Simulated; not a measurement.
# HfO2: the band gap up the ladder of functionals

The task here is to estimate one member of a computed series from the others.

Code: an electronic-structure code. PAW datasets, plane waves. Spin-unpolarised throughout; all numbers are computed.

### The cell

The cell was relaxed beforehand with r2SCAN.

It is tetragonal, P4_2/nmc (No. 137); a = 3.577 Å, c = 5.202 Å in the conventional setting, 11.09 Å³ an atom. Near Hf stand 4 O at 2.06 Å; near O stand 2 Hf at 2.06 Å.

Structure file:

```cif
data_structure
_symmetry_space_group_name_H-M 'P 1'
_symmetry_Int_Tables_number 1
_cell_length_a 3.5767
_cell_length_b 3.5767
_cell_length_c 5.2022
_cell_angle_alpha 90.000
_cell_angle_beta 90.000
_cell_angle_gamma 90.000
_cell_volume 66.55
loop_
_atom_site_label
_atom_site_type_symbol
_atom_site_fract_x
_atom_site_fract_y
_atom_site_fract_z
_atom_site_occupancy
Hf1 Hf 0.50000 0.50000 0.50000 1
Hf2 Hf 0.00000 0.00000 0.00000 1
O1 O 0.00000 0.50000 0.69621 1
O2 O 0.50000 0.00000 0.80379 1
O3 O 0.50000 0.00000 0.30379 1
O4 O 0.00000 0.50000 0.19621 1
```

Set-up of the first run:

input.yaml

```yaml
crystal:
  lattice:
    - [3.5766926678, 0.0, 0.0]
    - [0.0, 3.5766926678, 0.0]
    - [0.0, 0.0, 5.2022244079]
  atoms:
    - { symbol: Hf, position: [0.5, 0.5, 0.5] }
    - { symbol: Hf, position: [0.0, 0.0, 0.0] }
    - { symbol: O, position: [0.0, 0.5, 0.6962101032] }
    - { symbol: O, position: [0.5, 0.0, 0.8037898968] }
    - { symbol: O, position: [0.5, 0.0, 0.3037898968] }
    - { symbol: O, position: [0.0, 0.5, 0.1962101032] }
kpoints:
  mp_grid: { grid: [8, 8, 6] }
  band_path:
    path:
      - [[0.0, 0.0, 0.0], [-4.381017437327e-52, 0.5, 0.0], [0.5, 0.5, 0.0], [0.0, 0.0, 0.0], [0.0, 0.0, 0.5], [-4.381017437327e-52, 0.5, 0.5], [0.5, 0.5, 0.5], [0.0, 0.0, 0.5]]
      - [[-4.381017437327e-52, 0.5, 0.0], [-4.381017437327e-52, 0.5, 0.5]]
      - [[0.5, 0.5, 0.0], [0.5, 0.5, 0.5]]
    npoints: 10
hamiltonian:
  xc: pbe
scf:
  occupations: { method: fermi_dirac, width: 0.02 }
  n_extra_bands: 5
output:
  forces: true
  stress: true
  eigenvalues: true
  write_density: true
  write_potential: true
  elf: true
  volumetric_format: npy
```

On the command line:

```
dft run input.yaml --threads 4 --pin off --max-ram 5529MiB --backend cpu --events-out ev --progress --plain --runs-dir out
```

Among the steps run: PBE bands along the symmetry lines; r2SCAN; HSE06; Single point with PBE+SOC; PBE0 at the same geometry; LDA at the same geometry; DDH-PBE0; LC-ωPBE at the same geometry.

One table of the session follows, with a row left open; its other results are not shown here.

| level | gap (eV) |
| --- | --- |
| PBE | 4.73 |
| r2SCAN | 5.26 |
| HSE06 | ? |
| PBE+SOC | 4.73 |
| PBE0 | 7.13 |
| LDA | 4.51 |
| DDH-PBE0 | 6.61 |
| LC-ωPBE | 11.94 |

**Question.** Estimate the row for HSE06.

As computed: gap (eV): 6.37. In the column «gap (eV)» it lies between r2SCAN (5.26) and DDH-PBE0 (6.61).

Meshes: PBE 8×8×6, r2SCAN 8×8×6, HSE06 4×4×4, PBE+SOC 8×8×6, PBE0 4×4×4, LDA 8×8×6, DDH-PBE0 4×4×4, LC-ωPBE 4×4×4.

In words: The gap runs from 4.51 eV (LDA) to 11.94 eV (LC-ωPBE). Against HSE06, PBE is short by 1.64 eV, at 74 % of it, and r2SCAN 83 %. PBE0 lies 0.76 eV above HSE06, which differs from it by screening the long-range exchange.

Limits of these values: Warnings in the runs' records: stress exchange threshold loose, stress scf threshold loose.

Timing: 8 timed runs behind this (inputs of 6 atoms) took 3 to 55 s of wall time each (median 25 s), on 4 threads of Arm Neoverse V2. For example: LDA single point, 3 s; PBE band structure, 3.9 s; r2SCAN single point, 6.6 s; LC-wPBE single point, 26 s; PBE0 single point, 42 s; HSE06 single point, 42 s. Each time covers all that its run computed. The hosts were shared, so the times are rough. The program was a development build.
